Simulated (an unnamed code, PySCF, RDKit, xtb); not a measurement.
# Isomers of TiHSF3, a sample narrowed down

Which of a sample of isomers of TiHSF3 is the most stable in the gas at 298.15 K, and what are its properties? The sample is small against all isomers, and the most stable one of this formula need not be in it. One structure proposed beforehand is put among the starts (marked given), to see whether the search confirms or beats it.

Plan: many cheap relaxations first (GFN2-xTB), then density-functional screening, relaxation at PBE0-D4/def2-SVP, vibrations and a final energy. The numbers are computed, not measured.

1 further run of the same task is left out (set aside as unsound or not needed).

## 1. Possible bonding patterns

Isomers were drawn by moving bonds and hydrogen atoms under normal valences; this is a sample, not all of them. O–O, O–halogen and N–halogen bonds and N–N–N chains are not drawn. That gives 1 candidate.

```csv
label,SMILES,spin
c272,[F][Ti]([F])([F])[SH],singlet
```

Candidates are built by distance geometry, with a force field where one applies, in up to four conformers (letters a to d). 6 more come from a given structure, shaken or with two atoms exchanged.

## 2. Search with GFN2-xTB

All 8 starts are relaxed the same way. One of them, c799 (given structure with two atoms exchanged), in full:

The input, start.xyz:

```xyz
6
c799
F     -0.606600    -0.877700     1.763400
F      2.083800    -0.933000     0.273500
F      0.080500     1.870500    -0.422800
S     -0.449300    -1.481000    -1.315000
Ti     0.260100    -0.466100     0.105500
H     -1.326500     1.823300    -0.450900
```

Started as:

```bash
$ xtb start.xyz --gfn 2 --opt
```

The program printed, cut to the lines that bear on the results:

```text
* xtb version 6.7.1
[...]
          :  # basis functions                  33          :
[...]
          :  # electrons                        32          :
[...]
          :  Hamiltonian                  GFN2-xTB          :
[...]
          :  net charge                          0          :
          :  unpaired electrons                  0          :
[...]
   *** convergence criteria satisfied after 13 iterations ***
[...]
   *** GEOMETRY OPTIMIZATION CONVERGED AFTER 37 ITERATIONS ***
[...]
   *** convergence criteria satisfied after 3 iterations ***
[...]
         ::                     SUMMARY                     ::
         :::::::::::::::::::::::::::::::::::::::::::::::::::::
         :: total energy             -19.863490590931 Eh    ::
         :: gradient norm              0.000453579762 Eh/a0 ::
         :: HOMO-LUMO gap              2.397480638017 eV    ::
         ::.................................................::
         :: SCC energy               -19.921575952020 Eh    ::
         :: -> isotropic ES            0.080790526041 Eh    ::
         :: -> anisotropic ES         -0.005773434264 Eh    ::
         :: -> anisotropic XC         -0.001042436838 Eh    ::
         :: -> dispersion             -0.003074928666 Eh    ::
         :: repulsion energy           0.058085361089 Eh    ::
         :: add. restraining           0.000000000000 Eh    ::
         :: total charge              -0.000000000000 e     ::
         :::::::::::::::::::::::::::::::::::::::::::::::::::::
[...]
        16        2.0000           -0.4194745             -11.4145 (HOMO)
        17                         -0.3313687              -9.0170 (LUMO)
[...]
     #   Z          covCN         q      C6AA      α(0)
     1   9 F        0.664    -0.385    13.355     4.314
     2   9 F        0.664    -0.388    13.396     4.320
     3   9 F        0.664    -0.390    13.413     4.323
     4  16 S        1.752    -0.265   152.445    20.782
     5  22 Ti       2.823     1.226   100.745    24.511
     6   1 H        0.922     0.202     1.089     1.632
[...]
     #   Z sym  total        # sym  WBO       # sym  WBO       # sym  WBO
 ---------------------------------------------------------------------------
     1   9 F    1.080 --     5 Ti   0.983
     2   9 F    1.073 --     5 Ti   0.973
     3   9 F    1.071 --     5 Ti   0.972
     4  16 S    2.344 --     5 Ti   1.314     6 H    0.907
     5  22 Ti   4.288 --     4 S    1.314     1 F    0.983     2 F    0.973
                             3 F    0.972
     6   1 H    0.959 --     4 S    0.907
 ---------------------------------------------------------------------------
[...]
molecular dipole:
                 x           y           z       tot (Debye)
 q only:       -0.013      -0.220      -0.629
   full:        0.462       0.543      -0.041       1.816
molecular quadrupole (traceless):
[...]
          | TOTAL ENERGY              -19.863490590931 Eh   |
          | GRADIENT NORM               0.000453579762 Eh/α |
          | HOMO-LUMO GAP               2.397480638017 eV   |
           -------------------------------------------------
[...]
```

## 3. Distinct minima at GFN2-xTB

8 of the 8 relaxations converged; 5 ended on a minimum already found. 3 distinct structures remain:

```csv
label,start,SMILES after,spin,energy (kcal/mol),note
c272a,given,[F][Ti]([F])([F])[SH],singlet,0.0,
c434,altered,[F][TiH]1([F])[F][S]1 ‡,singlet,43.1,
c945,altered,[F][Ti]([F])[F].[SH] ‡,triplet,71.2,loosely bound
```

‡ marks the bonded skeleton alone, with all bonds drawn single: no Lewis structure was assigned that passes a check against the bond lengths.

GFN2-xTB has no spin polarisation, so it can't rank spin states and is rough for open shells.

## 4. Single points on the low minima

A choice of the minima (the low ones first, few conformers of a pattern, up to a cap) and the lowest that fell apart get a single point at r2SCAN-D4/def2-SVP on the tight-binding geometry, and one at HF/STO-3G for comparison. The lowest singlets are also tried as triplets at the same geometry (label ending in t). The first, c272a:

The input, input.yaml:

```yaml
crystal:
  periodic: [false, false, false]
  atoms:
    - {symbol: F, position_ang: [-0.615626, -0.695327, 1.550485]}
    - {symbol: F, position_ang: [1.970402, -0.773125, 0.244892]}
    - {symbol: F, position_ang: [-0.486254, -1.275892, -1.207875]}
    - {symbol: S, position_ang: [0.110780, 1.652243, -0.352487]}
    - {symbol: Ti, position_ang: [0.295742, -0.574461, 0.124434]}
    - {symbol: H, position_ang: [-1.233044, 1.602562, -0.405748]}
basis:
  gaussian:
    orbitals: def2-SVP
scf:
  lower_state_search: "off"
total_charge: 0
hamiltonian:
  xc: {name: r2SCAN}
  dispersion: d4
output:
  orbitals: {seedname: orbitals}
```

Started as:

```bash
$ dft run input.yaml --threads 2 --pin off --max-ram 5220MiB --events-out events.jsonl --progress --plain --runs-dir runs
```

The program printed, cut to the lines that bear on the results:

```text
Warning: RAYON_NUM_THREADS=2 ignored (pool sized by the plan → 2); use --threads N
Functional definition: r2SCAN
  name "r2SCAN"
[...]
1087 factors; their error is unknown
[...]
mean field -42107.26323967 eV, -1547.4133827298 hartree, gradient 8.8e-6 eV, S^2 0.000000; 0 other end points of the search recorded, 0 dependent functions left out
reference -42107.26328550 eV, -1547.4133844140 hartree; 33, 33 occupied and 63, 63 virtual orbitals, 1087 factors
Total energy: -42107.29519634 eV, -1547.4145571157 hartree
Checks for a lower state left out: stability, starts, cluster_reference, orbital_swaps, neighbouring_geometries, increment
```

Run time: 1.1 s. Hardware: 2 threads of Intel Xeon 6975P-C (Granite Rapids), shared host.

Relative energies in kcal/mol, each column from its lowest structure that stays in one piece:

```csv
label,SMILES,spin,GFN2-xTB,HF/STO-3G,r2SCAN-D4/def2-SVP
c272a,[F][Ti]([F])([F])[SH],singlet,0.0,0.0,0.0
c945,[F][Ti]([F])[F].[SH] ‡,triplet,71.2,91.7,71.5
c434,[F][TiH]1([F])[F][S]1 ‡,singlet,43.1,85.4,93.3
c434t,[F][TiH]1([F])[F][S]1 ‡,triplet,–,–,137.9
```

‡ marks the bonded skeleton alone, with all bonds drawn single: no Lewis structure was assigned that passes a check against the bond lengths.

## 5. Third filter: density-functional geometries

3 candidates are relaxed at PBE0-D4/def2-SVP (chosen among the lowest in one piece, with other spins of them). The first, c272a:

Edit input.yaml of step 4 so:

```diff
@@ -12,9 +12,8 @@
     orbitals: def2-SVP
+hamiltonian:
+  xc: {name: PBE0}
+  dispersion: d4
 scf:
   lower_state_search: "off"
-total_charge: 0
-hamiltonian:
-  xc: {name: r2SCAN}
-  dispersion: d4
-output:
-  orbitals: {seedname: orbitals}
+relax:
+  f_tol: 0.003
```

Started as:

```bash
$ dft run input.yaml --threads 2 --pin off --max-ram 5220MiB --events-out events.jsonl --progress --plain --runs-dir runs
```

The program printed, cut to the lines that bear on the results:

```text
Warning: RAYON_NUM_THREADS=2 ignored (pool sized by the plan → 2); use --threads N
[...]
Functional definition: PBE0
  name "PBE0"
[...]
1037 factors; integrals over basis functions are off by at most 2.9e-4 eV
[...]
mean field -42094.41487800 eV, -1546.9412141471 hartree, gradient 1.7e-6 eV, S^2 0.000000; 0 other end points of the search recorded, 0 dependent functions left out
[...]
reference -42094.41495636 eV, -1546.9412170270 hartree; 33, 33 occupied and 63, 63 virtual orbitals, 1037 factors
relax step   1: F+E_penalty+E_count = -42094.53415440 eV  Δ(F+E_penalty+E_count) = +0.000e0 eV  max|allowed force component| = 2.048e0 eV/Å  Δτ_max = 0.0000 Å  (18 SCF iters, accepted)
[...]
relax step   6: F+E_penalty+E_count = -42094.73548966 eV  Δ(F+E_penalty+E_count) = -2.006e-4 eV  max|allowed force component| = 3.548e-3 eV/Å  Δτ_max = 0.0071 Å  (25 SCF iters, accepted)
[...]
relax step   7: F+E_penalty+E_count = -42094.73549067 eV  Δ(F+E_penalty+E_count) = -1.011e-6 eV  max|allowed force component| = 1.454e-3 eV/Å  Δτ_max = 0.0006 Å  (15 SCF iters, accepted)
Total energy: -42094.73556882 eV, -1546.9529993175 hartree
Atom 0 at    -0.596441    -0.802958     1.556288 Å, force     0.000161     0.000243    -0.000302 eV/Å
Atom 1 at     1.948096    -0.824153     0.254616 Å, force     0.000055     0.000206    -0.000042 eV/Å
Atom 2 at    -0.468656    -1.376157    -1.168183 Å, force     0.000148     0.000318     0.000188 eV/Å
Atom 3 at     0.119713     1.753052    -0.373466 Å, force     0.001454    -0.000174     0.000108 eV/Å
Atom 4 at     0.271402    -0.464088     0.100166 Å, force    -0.000463    -0.000444     0.000068 eV/Å
Atom 5 at    -1.232113     1.650304    -0.415719 Å, force    -0.001355    -0.000149    -0.000020 eV/Å
Dipole moment:    -0.176387     0.081503    -0.025505 e Å
Checks for a lower state left out: stability, starts, cluster_reference, orbital_swaps, neighbouring_geometries, increment
```

Wall time 11 s (2 threads of Intel Xeon 6975P-C (Granite Rapids), shared host).

Energy change by step (eV): 0.0000, -0.1516, -0.1961, -0.2003, -0.2011, -0.2013, -0.2013.

After the run. Bond lengths: F1–Ti5 1.729 Å, F2–Ti5 1.722 Å, F3–Ti5 1.729 Å, S4–Ti5 2.272 Å, S4–H6 1.356 Å. Angles: F1–Ti5–F2 111.9°, F1–Ti5–F3 107.4°, F1–Ti5–S4 109.5°, F2–Ti5–F3 111.9°, F2–Ti5–S4 106.7°, F3–Ti5–S4 109.5°, Ti5–S4–H6 89.9°.

## 6. Ranking at PBE0-D4/def2-SVP

```csv
label,spin,r2SCAN-D4/def2-SVP (kcal/mol),"PBE0-D4/def2-SVP, relaxed (kcal/mol)",time,note
c272a,singlet,0.0,0.0,11 s,
c945,triplet,71.5,58.5,1.8 min,rearranged to [F][Ti]([F])([F])[SH]
c434,singlet,93.3,89.8,33 s,
```

c272a: Bond lengths: F1–Ti5 1.729 Å, F2–Ti5 1.722 Å, F3–Ti5 1.729 Å, S4–Ti5 2.272 Å, S4–H6 1.356 Å. Angles: F1–Ti5–F2 111.9°, F1–Ti5–F3 107.4°, F1–Ti5–S4 109.5°, F2–Ti5–F3 111.9°, F2–Ti5–S4 106.7°, F3–Ti5–S4 109.5°, Ti5–S4–H6 89.9°.

c945: Bond lengths: F1–Ti5 1.763 Å, F2–Ti5 1.762 Å, F3–Ti5 1.859 Å, S4–Ti5 2.562 Å, S4–H6 1.354 Å. Angles: F1–Ti5–F2 125.9°, F1–Ti5–F3 112.7°, F1–Ti5–S4 110.3°, F2–Ti5–F3 113.3°, F2–Ti5–S4 113.4°, F3–Ti5–S4 66.0°, Ti5–S4–H6 90.6°.

c434: Bond lengths: F1–Ti5 2.102 Å, F2–Ti5 1.720 Å, F3–Ti5 1.720 Å, S4–Ti5 2.341 Å, Ti5–H6 1.657 Å. Angles: F1–Ti5–F2 124.3°, F1–Ti5–F3 124.3°, F1–Ti5–S4 45.7°, F2–Ti5–F3 110.8°, F2–Ti5–S4 110.2°, F3–Ti5–S4 110.2°, F1–Ti5–H6 76.4°, F2–Ti5–H6 101.4°, F3–Ti5–H6 101.4°, S4–Ti5–H6 122.1°.

## 7. Vibrations and thermal terms

The lowest few in one piece go on as finalists. Harmonic vibrations at PBE0-D4/def2-SVP test each finalist and give the zero-point energy and the thermal terms. The first, c272a:

The input, input.yaml:

```yaml
crystal:
  periodic: [false, false, false]
  atoms:
    - {symbol: F, position_ang: [-0.596441, -0.802958, 1.556288]}
    - {symbol: F, position_ang: [1.948096, -0.824153, 0.254616]}
    - {symbol: F, position_ang: [-0.468656, -1.376157, -1.168183]}
    - {symbol: S, position_ang: [0.119713, 1.753052, -0.373466]}
    - {symbol: Ti, position_ang: [0.271402, -0.464088, 0.100166]}
    - {symbol: H, position_ang: [-1.232113, 1.650304, -0.415719]}
basis:
  gaussian: {orbitals: def2-SVP}
scf: {lower_state_search: "off"}
phonons: {}
hamiltonian: {xc: pbe0, dispersion: d4}
```

Started as:

```bash
$ dft run input.yaml --threads 2 --pin off --max-ram 5220MiB --events-out events.jsonl --progress --plain --runs-dir runs
```

The program printed, cut to the lines that bear on the results:

```text
Warning: RAYON_NUM_THREADS=2 ignored (pool sized by the plan → 2); use --threads N
[... 2 set-up lines as earlier in the session ...]
[...]
1037 factors; integrals over basis functions are off by at most 2.1e-4 eV
[...]
mean field -42094.61885294 eV, -1546.9487100882 hartree, gradient 3.6e-6 eV, S^2 0.000000; 0 other end points of the search recorded, 0 dependent functions left out
[...]
reference -42094.61893109 eV, -1546.9487129602 hartree; 33, 33 occupied and 63, 63 virtual orbitals, 1037 factors
[...]
1037 factors; integrals over basis functions are off by at most 2.1e-4 eV
mean field -42094.61881331 eV, -1546.9487086316 hartree, gradient 1.3e-6 eV, S^2 0.000000; 0 other end points of the search recorded, 0 dependent functions left out
[...]
reference -42094.61889147 eV, -1546.9487115041 hartree; 33, 33 occupied and 63, 63 virtual orbitals, 1037 factors
[...]
reference -42094.61893259 eV, -1546.9487130152 hartree; 33, 33 occupied and 63, 63 virtual orbitals, 1037 factors
Total energy: -42094.73556830 eV, -1546.9529992985 hartree
Atom 0 at    -0.596441    -0.802958     1.556288 Å, force     0.000071     0.000341    -0.000368 eV/Å
Atom 1 at     1.948096    -0.824153     0.254616 Å, force     0.000044     0.000209    -0.000044 eV/Å
Atom 2 at    -0.468656    -1.376157    -1.168183 Å, force     0.000050     0.000426     0.000191 eV/Å
Atom 3 at     0.119713     1.753052    -0.373466 Å, force     0.001308    -0.000061     0.000076 eV/Å
Atom 4 at     0.271402    -0.464088     0.100166 Å, force    -0.000186    -0.000684     0.000145 eV/Å
Atom 5 at    -1.232113     1.650304    -0.415719 Å, force    -0.001286    -0.000230     0.000001 eV/Å
Dipole moment:    -0.176386     0.081501    -0.025506 e Å
Vibrations: 82.33 145.49 173.56 199.70 210.20 213.38 435.17 541.43 767.41 830.51 852.07 2685.23 cm⁻¹, zero-point energy 0.442405 eV
Checks for a lower state left out: stability, starts, cluster_reference, orbital_swaps, neighbouring_geometries, increment
```

Run time: 46 s. Hardware: 2 threads of Intel Xeon 6975P-C (Granite Rapids), shared host.

## 8. Thermal terms of the finalists

At 298.15 K and 1 atm, ideal gas, rigid rotor and harmonic oscillator:

```csv
label,SMILES,spin,point group,lowest mode (cm⁻¹),zero-point (kcal/mol),G − E (kcal/mol)
c272a,[F][Ti]([F])([F])[SH],singlet,Cs,82,10.2,-10.2
c945,[F][Ti]([F])([F])[SH],triplet,C1,61,9.4,-12.6
c434,[F][TiH]1([F])[F][S]1 ‡,singlet,Cs,42,9.6,-10.7
```

Chiral structures get −RT ln 2 for their mirror image.

‡ marks the bonded skeleton alone, with all bonds drawn single: no Lewis structure was assigned that passes a check against the bond lengths.

## 9. Energies at the top level

Each finalist gets a single point at CCSD(T)/def2-SVP + MP2/def2-TZVPP - MP2/def2-SVP.

c272a, CCSD(T)/def2-SVP:

The input, input.yaml:

```yaml
crystal:
  periodic: [false, false, false]
  atoms:
    - symbol: F
      position_ang: [-0.596441, -0.802958, 1.556288]
    - symbol: F
      position_ang: [1.948096, -0.824153, 0.254616]
    - symbol: F
      position_ang: [-0.468656, -1.376157, -1.168183]
    - symbol: S
      position_ang: [0.119713, 1.753052, -0.373466]
    - symbol: Ti
      position_ang: [0.271402, -0.464088, 0.100166]
    - symbol: H
      position_ang: [-1.232113, 1.650304, -0.415719]
basis:
  gaussian: {orbitals: def2-SVP}
correlation: {method: ccsd_t, frozen_orbitals: {H: 0, F: 1, Ti: 5, S: 5}}
```

Started as:

```bash
$ dft run input.yaml --threads 2 --pin off --max-ram 5220MiB --events-out events.jsonl --progress --plain --runs-dir runs
```

The program printed, cut to the lines that bear on the results:

```text
Warning: RAYON_NUM_THREADS=2 ignored (pool sized by the plan → 2); use --threads N
Functional definition: HF
  name "HF"
[...]
939 factors; integrals over basis functions are off by at most 1.4e-3 eV
[...]
mean field -42030.03632214 eV, -1544.5753458569 hartree, gradient 5.0e-6 eV, S^2 0.000000; 0 other end points of the search recorded, 0 dependent functions left out
13 core orbitals not correlated: weight in the atoms' cores, before any rotation towards them, 1.000 or more for the frozen orbitals, at most 0.000 for the correlated occupied ones
reference -42030.03632214 eV, -1544.5753458569 hartree; 20, 20 occupied and 63, 63 virtual orbitals, 939 factors
second order -27.56118103 eV of doubles, -0.00000000 eV of singles
cycle   1  -26.39411810 eV  change     1.2e0 eV  update   2.5e-1
[...]
cycle  13  -27.69236392 eV  change   -2.5e-5 eV  update   1.1e-5
perturbative correction -1.06512794 eV, -0.0391427299 hartree
Total energy: -42058.79381400 eV, -1545.6321641903 hartree
```

Wall time 7.5 s (2 threads of Intel Xeon 6975P-C (Granite Rapids), shared host).

## 10. c272a at MP2/def2-TZVPP

The input, input.yaml:

```yaml
crystal:
  periodic: [false, false, false]
  atoms:
    - {symbol: F, position_ang: [-0.596441, -0.802958, 1.556288]}
    - {symbol: F, position_ang: [1.948096, -0.824153, 0.254616]}
    - {symbol: F, position_ang: [-0.468656, -1.376157, -1.168183]}
    - {symbol: S, position_ang: [0.119713, 1.753052, -0.373466]}
    - {symbol: Ti, position_ang: [0.271402, -0.464088, 0.100166]}
    - {symbol: H, position_ang: [-1.232113, 1.650304, -0.415719]}
basis:
  gaussian:
    orbitals: def2-TZVPP
correlation:
  method: mp2
  frozen_orbitals: {H: 0, F: 1, Ti: 5, S: 5}
```

Started as:

```bash
$ dft run input.yaml --threads 2 --pin off --max-ram 5220MiB --events-out events.jsonl --progress --plain --runs-dir runs
```

The program printed:

```text
Warning: RAYON_NUM_THREADS=2 ignored (pool sized by the plan → 2); use --threads N
[... 2 set-up lines as earlier in the session ...]
  exchange = exact_x
  correlation = 0
1393 factors; integrals over basis functions are off by at most 1.1e-3 eV
mean field evaluation 1: about -42040.1177 eV, gradient 6.5e1 eV
mean field evaluation 2: about -42040.2726 eV, gradient 6.5e1 eV
mean field evaluation 4: about -42047.7051 eV, gradient 5.1e0 eV
mean field evaluation 8: about -42047.8190 eV, gradient 8.5e-1 eV
mean field evaluation 16: about -42047.8241 eV, gradient 3.0e-6 eV
mean field -42047.82412232 eV, -1545.2290354566 hartree, gradient 3.0e-6 eV, S^2 0.000000; 0 other end points of the search recorded, 0 dependent functions left out
13 core orbitals not correlated: weight in the atoms' cores, before any rotation towards them, 1.000 or more for the frozen orbitals, at most 0.000 for the correlated occupied ones
reference -42047.82412232 eV, -1545.2290354566 hartree; 20, 20 occupied and 180, 180 virtual orbitals, 1393 factors
second order -37.05238977 eV of doubles, -0.00000000 eV of singles
Total energy: -42084.87651209 eV, -1546.5906856655 hartree
```

Run time: 3.6 s. Hardware: 2 threads of Intel Xeon 6975P-C (Granite Rapids), shared host.

## 11. c945 at CCSD(T)/def2-SVP

The input, input.yaml:

```yaml
basis:
  gaussian: {orbitals: def2-SVP}
crystal:
  periodic: [false, false, false]
  atoms:
    - {symbol: F, position_ang: [-1.024165, -0.446910, 1.637135]}
    - {symbol: F, position_ang: [1.892610, -1.117085, 0.690166]}
    - {symbol: F, position_ang: [-0.349412, -0.679416, -1.292129]}
    - {symbol: S, position_ang: [0.248910, 1.699318, -0.929103]}
    - {symbol: Ti, position_ang: [0.275247, -0.463132, 0.445432]}
    - {symbol: H, position_ang: [-1.098533, 1.773637, -0.814192]}
magnetization: {spin_polarized: true, initial_magnetization: 2}
correlation: {method: ccsd_t, frozen_orbitals: {H: 0, F: 1, Ti: 5, S: 5}}
scf: {omitted_lower_state_checks: [cluster_reference]}
```

Started as:

```bash
$ dft run input.yaml --threads 2 --pin off --max-ram 5220MiB --events-out events.jsonl --progress --plain --runs-dir runs
```

The program printed, cut to the lines that bear on the results:

```text
Warning: RAYON_NUM_THREADS=2 ignored (pool sized by the plan → 2); use --threads N
[... 2 set-up lines as earlier in the session ...]
[...]
943 factors; integrals over basis functions are off by at most 1.1e-3 eV
[...]
mean field -42029.81156075 eV, -1544.5670860280 hartree, gradient 3.3e-6 eV, S^2 2.012422; 10 other end points of the search recorded, 0 dependent functions left out
13 core orbitals not correlated: weight in the atoms' cores, before any rotation towards them, 1.000 or more for the frozen orbitals, at most 0.000 for the correlated occupied ones
reference -42029.81156075 eV, -1544.5670860280 hartree; 21, 19 occupied and 62, 64 virtual orbitals, 943 factors
second order -24.90142693 eV of doubles, -0.00000000 eV of singles
cycle   1  -24.96828968 eV  change   -6.7e-2 eV  update   1.7e-1
[...]
cycle  19  -25.88865655 eV  change   -7.9e-6 eV  update   3.8e-5
perturbative correction -0.61455974 eV, -0.0225846539 hartree
Total energy: -42056.31477704 eV, -1545.5410612622 hartree
Checks for a lower state left out: cluster_reference
```

Wall time 33 s (2 threads of Intel Xeon 6975P-C (Granite Rapids), shared host); peak memory 0.89 GiB.

For c434 the log finds that unrestricted Hartree-Fock orbitals lie lower, a sign to watch the closed-shell reference there.

(Continued in part 2 of 2.)
